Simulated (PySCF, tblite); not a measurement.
# BrF: bond homolysis

What do calculations give for the bond homolysis of BrF (`FBr`)?

Programs: tblite 0.8.0 and PySCF 2.14.0, with routines of our own; each step states its level. All values are computed. Atoms count from 0.

## (1) The starting structure

2 atoms, charge 0, multiplicity 1; geometry from: start built from the parent or by distance geometry.

## (2) Relaxing the molecule with GFN2-xTB

Job settings and geometry (Å):

```
{"job": {"kind": "relax", "xc": "GFN2-xTB", "basis": "xTB"}, "charge": 0, "multiplicity": 1}
F      0.935100    -0.006100    -0.005300
Br    -0.929600     0.008700    -0.023000
```

On the command line:

```sh
$ OMP_NUM_THREADS=1 python redox_run.py task.json out
```

One launch serves the whole session: the jobs run in the order shown.

The program printed:

```text
step      E/eV     max force
  0    -238.51968    0.803
  1    -238.53520    0.546
  2    -238.54683    0.089
  3    -238.54710    0.008
```

The steps of the relaxation:

| step | energy from step 0 (eV) | largest force (eV/Å) |
| --- | --- | --- |
| 0 | 0.0000 | 0.8031 |
| 1 | -0.0155 | 0.5460 |
| 2 | -0.0272 | 0.0890 |
| 3 | -0.0274 | 0.0080 |

The bond:

| bond | before (Å) | after (Å) | change (Å) |
| --- | --- | --- | --- |
| F0–Br1 | 1.865 | 1.800 | -0.065 |

The next job starts from the end point, and lists it.

## (3) Harmonic vibrations with GFN2-xTB

Job settings and geometry (Å):

```
{"job": {"kind": "ir", "xc": "GFN2-xTB", "basis": "xTB"}, "charge": 0, "multiplicity": 1}
F      0.902684    -0.005861    -0.005590
Br    -0.897170     0.008397    -0.022707
```

The program printed:

```text
mode    cm-1     km/mol
  1     498.7    146.32
ZPE 2.983  H(298)-E 12.250  G(298)-E -56.454 kJ/mol  S 230.44 J/(mol K)
```

Which atoms move in the most intense modes:

| cm⁻¹ | km/mol | atoms |
| --- | --- | --- |
| 499 | 146.3 | F0 81 %, Br1 19 % |

## (4) Geometry optimisation at PBE0-D3(BJ)/def2-SVP

Job settings and geometry (Å):

```
{"job": {"xc": "PBE0", "basis": "def2-SVP", "d3": "d3bj", "grid": 1, "kind": "geom"}, "charge": 0, "multiplicity": 1}
F      0.902684    -0.005861    -0.005590
Br    -0.897170     0.008397    -0.022707
```

The program printed:

```text
step   0  E = -2673.13979119  max force = 0.013601
step   1  E = -2673.14015880  max force = 0.000336
step   2  E = -2673.14015935  max force = 0.000035
optimisation converged
```

Wall time 1.8 s (1 thread of Arm Neoverse V1, shared host); peak memory 0.26 GiB.

Step by step:

| step | energy from step 0 (eV) | largest force component (eV/Å) |
| --- | --- | --- |
| 0 | 0.0000 | 0.6994 |
| 1 | -0.0100 | 0.0173 |
| 2 | -0.0100 | 0.0018 |

The bond:

| bond | before (Å) | after (Å) | change (Å) |
| --- | --- | --- | --- |
| F0–Br1 | 1.800 | 1.772 | -0.028 |

The next job starts from the end point, and lists it.

| at the end point | value |
| --- | --- |
| point group (found at 0.08 Å tolerance) | Cinfv |
| rotational constants (GHz, main isotopes) | 10.515, 10.515 |
| dipole moment (D) | 1.58 |

## (5) Harmonic vibrations (BrF): PBE0-D3(BJ)/def2-SVP

Job settings and geometry (Å):

```
{"job": {"xc": "PBE0", "basis": "def2-SVP", "d3": "d3bj", "grid": 2, "kind": "hessian"}, "charge": 0, "multiplicity": 1}
F      0.888577    -0.004118    -0.007676
Br    -0.883063     0.006654    -0.020621
```

The program printed:

```text
coarse grid: 12632 points
cycle   1  E = -2673.1015959361  dE = -9.493e-01  |g| = 4.620e-01  |ddm| = 1.643e+00
cycle   2  E = -2673.0057255037  dE =  9.587e-02  |g| = 8.580e-01  |ddm| = 8.821e-01
cycle   3  E = -2673.1396850069  dE = -1.340e-01  |g| = 4.734e-02  |ddm| = 5.949e-01
cycle   4  E = -2673.1401112274  dE = -4.262e-04  |g| = 1.537e-02  |ddm| = 4.887e-02
cycle   5  E = -2673.1401589649  dE = -4.774e-05  |g| = 1.979e-03  |ddm| = 1.287e-02
cycle   6  E = -2673.1401593287  dE = -3.637e-07  |g| = 3.501e-04  |ddm| = 1.363e-03
final grid: 24680 points
cycle   7  E = -2673.1400575218  dE =  1.834e-08  |g| = 4.751e-04  |ddm| = 5.235e-04
cycle   8  E = -2673.1400574373  dE =  8.449e-08  |g| = 8.336e-04  |ddm| = 8.183e-04
cycle   9  E = -2673.1400575608  dE = -1.234e-07  |g| = 4.857e-05  |ddm| = 5.461e-04
cycle  10  E = -2673.1400575612  dE = -4.320e-10  |g| = 2.735e-06  |ddm| = 3.924e-05
cycle  11  E = -2673.1400575612  dE =  3.183e-12  |g| = 2.641e-07  |ddm| = 2.692e-06
converged SCF energy = -2673.1400575612

mode    cm-1
  1     688.4
ZPE 4.118  H(298)-E 13.102  G(298)-E -55.097 kJ/mol  S 228.74 J/(mol K)
```

Run time: 4.7 s. Hardware: 1 thread of Arm Neoverse V1, shared host; peak memory 0.56 GiB.

Zero-point energy 4.12 kJ/mol (xTB gave 2.98).

## (6) Single point (BrF): M06-2X/def2-TZVP

Geometry: PBE0-D3(BJ)/def2-SVP.

Job settings and geometry (Å):

```
{"job": {"kind": "sp", "xc": "M06-2X", "basis": "def2-TZVP", "grid": 3}, "charge": 0, "multiplicity": 1}
F      0.888577    -0.004118    -0.007676
Br    -0.883063     0.006654    -0.020621
```

The program printed:

```text
coarse grid: 12632 points
cycle   1  E = -2673.9450482241  dE = -9.943e-01  |g| = 4.464e-01  |ddm| = 1.481e+00
cycle   2  E = -2673.9308847005  dE =  1.416e-02  |g| = 5.615e-01  |ddm| = 5.328e-01
cycle   3  E = -2673.9755481353  dE = -4.466e-02  |g| = 7.888e-02  |ddm| = 2.838e-01
cycle   4  E = -2673.9764051246  dE = -8.570e-04  |g| = 1.726e-02  |ddm| = 4.513e-02
cycle   5  E = -2673.9764439912  dE = -3.887e-05  |g| = 2.019e-03  |ddm| = 7.965e-03
cycle   6  E = -2673.9764446417  dE = -6.504e-07  |g| = 4.797e-04  |ddm| = 1.570e-03
final grid: 34688 points
cycle   7  E = -2673.9767226585  dE = -1.462e-06  |g| = 1.651e-03  |ddm| = 3.052e-03
cycle   8  E = -2673.9767223453  dE =  3.132e-07  |g| = 2.244e-03  |ddm| = 1.546e-03
cycle   9  E = -2673.9767230626  dE = -7.173e-07  |g| = 1.160e-04  |ddm| = 9.698e-04
cycle  10  E = -2673.9767230668  dE = -4.158e-09  |g| = 6.109e-05  |ddm| = 1.341e-04
converged SCF energy = -2673.9767230668
```

Run time: 1.9 s. Hardware: 1 thread of Arm Neoverse V1, shared host; peak memory 0.42 GiB.

## (7) Bond homolysis: M06-2X/def2-TZVP

This step combines the energies above: geometries from PBE0-D3(BJ)/def2-SVP, zero-point and thermal terms from PBE0-D3(BJ)/def2-SVP.

Job settings and geometry (Å):

```
{"job": {"kind": "bd", "cap": 8, "geom": {"xc": "PBE0", "basis": "def2-SVP", "d3": "d3bj", "grid": 1}, "hess": 1, "level": {"xc": "M06-2X", "basis": "def2-TZVP", "grid": 3}}, "charge": 0, "multiplicity": 1}
F      0.888577    -0.004118    -0.007676
Br    -0.883063     0.006654    -0.020621
```

Output (the driver's rows laid out field by field):

```text
homolysis bond by bond, M06-2X/def2-TZVP // PBE0-D3(BJ)/def2-SVP

row 1
  atoms                   0 1
  elements                F Br
  length                  1.7717
  fragments               formula F, charge 0, multiplicity 2, smiles [F], kept yes, pieces 1; formula Br, charge 0, multiplicity 2, smiles [Br], kept yes, pieces 1
  electronic              243.3
  zero_kelvin             239.18
  enthalpy                242.59
  free_energy             209.8
```

Run time: 9.9 s. Hardware: 1 thread of Arm Neoverse V1, shared host; peak memory 0.42 GiB.

Some single points behind these values are not shown above.

Dissociation energies (kJ/mol, gas phase, 298 K for the thermal columns):

| bond | fragments | electronic | enthalpy | free energy |
| --- | --- | --- | --- | --- |
| F0–Br1 | [F] + [Br] | 243.3 | 242.6 | 209.8 |

## (8) Single point (BrF): M06-2X/def2-TZVPD

Geometry: PBE0-D3(BJ)/def2-SVP.

Job settings and geometry (Å):

```
{"job": {"kind": "sp", "xc": "M06-2X", "basis": "def2-TZVPD", "grid": 2}, "charge": 0, "multiplicity": 1}
F      0.888577    -0.004118    -0.007676
Br    -0.883063     0.006654    -0.020621
```

The program printed:

```text
coarse grid: 12632 points
cycle   1  E = -2673.9465762494  dE = -9.928e-01  |g| = 4.489e-01  |ddm| = 1.411e+00
cycle   2  E = -2673.9311204104  dE =  1.546e-02  |g| = 5.709e-01  |ddm| = 5.245e-01
cycle   3  E = -2673.9774135171  dE = -4.629e-02  |g| = 8.129e-02  |ddm| = 2.797e-01
cycle   4  E = -2673.9783287095  dE = -9.152e-04  |g| = 1.724e-02  |ddm| = 4.551e-02
cycle   5  E = -2673.9783675504  dE = -3.884e-05  |g| = 2.070e-03  |ddm| = 8.741e-03
cycle   6  E = -2673.9783682377  dE = -6.874e-07  |g| = 4.515e-04  |ddm| = 1.612e-03
final grid: 24680 points
cycle   7  E = -2673.9786766043  dE = -1.930e-06  |g| = 1.541e-03  |ddm| = 5.471e-03
cycle   8  E = -2673.9786763339  dE =  2.704e-07  |g| = 2.052e-03  |ddm| = 1.396e-03
cycle   9  E = -2673.9786769323  dE = -5.984e-07  |g| = 1.303e-04  |ddm| = 8.789e-04
cycle  10  E = -2673.9786769366  dE = -4.318e-09  |g| = 5.113e-05  |ddm| = 1.386e-04
converged SCF energy = -2673.9786769366
```

It took 1.4 s on 1 thread of Arm Neoverse V1, shared host; peak memory 0.42 GiB.

## (9) Single point (F radical): M06-2X/def2-TZVPD

Geometry: atom.

Job settings and geometry (Å):

```
{"job": {"kind": "sp", "xc": "M06-2X", "basis": "def2-TZVPD", "grid": 2}, "charge": 0, "multiplicity": 2}
F      0.000000     0.000000     0.000000
```

The program printed:

```text
coarse grid: 5304 points
cycle   1  E = -99.7285927912  dE = -1.669e-01  |g| = 1.320e-01  |ddm| = 4.735e-01
cycle   2  E = -99.7327813831  dE = -4.189e-03  |g| = 6.303e-02  |ddm| = 6.182e-02
cycle   3  E = -99.7337145090  dE = -9.331e-04  |g| = 2.004e-02  |ddm| = 2.949e-02
cycle   4  E = -99.7338442675  dE = -1.298e-04  |g| = 2.488e-03  |ddm| = 8.719e-03
cycle   5  E = -99.7338491206  dE = -4.853e-06  |g| = 3.683e-04  |ddm| = 2.494e-03
final grid: 11608 points
cycle   6  E = -99.7342421139  dE = -8.027e-07  |g| = 3.338e-04  |ddm| = 9.754e-04
cycle   7  E = -99.7342421829  dE = -6.904e-08  |g| = 1.401e-04  |ddm| = 2.308e-04
cycle   8  E = -99.7342421927  dE = -9.763e-09  |g| = 8.400e-05  |ddm| = 1.071e-04
converged SCF energy = -99.7342421927
```

It took 0.3 s on 1 thread of Arm Neoverse V1, shared host; peak memory 0.42 GiB.

## (10) Bond homolysis: M06-2X/def2-TZVPD

This step combines the energies above: geometries from PBE0-D3(BJ)/def2-SVP, zero-point and thermal terms from PBE0-D3(BJ)/def2-SVP.

Job settings and geometry (Å):

```
{"job": {"kind": "bd", "cap": 8, "geom": {"xc": "PBE0", "basis": "def2-SVP", "d3": "d3bj", "grid": 1}, "hess": 1, "level": {"xc": "M06-2X", "basis": "def2-TZVPD", "grid": 2}}, "charge": 0, "multiplicity": 1}
F      0.888577    -0.004118    -0.007676
Br    -0.883063     0.006654    -0.020621
```

Output (the driver's rows laid out field by field):

```text
homolysis bond by bond, M06-2X/def2-TZVPD // PBE0-D3(BJ)/def2-SVP

row 1
  atoms                   0 1
  elements                F Br
  length                  1.7717
  fragments               formula F, charge 0, multiplicity 2, smiles [F], kept yes, pieces 1; formula Br, charge 0, multiplicity 2, smiles [Br], kept yes, pieces 1
  electronic              245.93
  zero_kelvin             241.81
  enthalpy                245.22
  free_energy             212.43
```

Run time: 2.5 s. Hardware: 1 thread of Arm Neoverse V1, shared host; peak memory 0.42 GiB.

Some single points behind these values are not shown above.

Dissociation energies (kJ/mol, gas phase, 298 K for the thermal columns):

| bond | fragments | electronic | enthalpy | free energy |
| --- | --- | --- | --- | --- |
| F0–Br1 | [F] + [Br] | 245.9 | 245.2 | 212.4 |

## (11) Summary of results

| quantity | value |
| --- | --- |
| strongest single infrared mode (GFN2-xTB) | 499 cm⁻¹, 146 km/mol |
| zero-point energy (GFN2-xTB) | 0.7 kcal/mol |
| point group | Cinfv |
| rotational constants (main isotopes) | 10.51, 10.51 GHz |
| bond enthalpy (ΔH), F0–Br1 (M06-2X/def2-TZVP) | 242.6 kJ/mol |
| bond enthalpy (ΔH), F0–Br1 (M06-2X/def2-TZVPD) | 245.2 kJ/mol |

The one mode is real. Unscaled tight-binding wavenumbers are off by several per cent, some by more. Its intensities can rank the bands wrongly. Over 2 steps the energy fell by 0.010 eV; of the close pairs, F0–Br1 changed most, 1.800 to 1.772 Å (PBE0/def2-SVP). Steps that list no spin-orbit terms leave them out, which matters at and beside the heavy atoms. The bond enthalpy (ΔH) at F0–Br1 is 242.6 kJ/mol at M06-2X/def2-TZVP; zero-point and thermal terms move it by -0.7 kJ/mol from the electronic value.
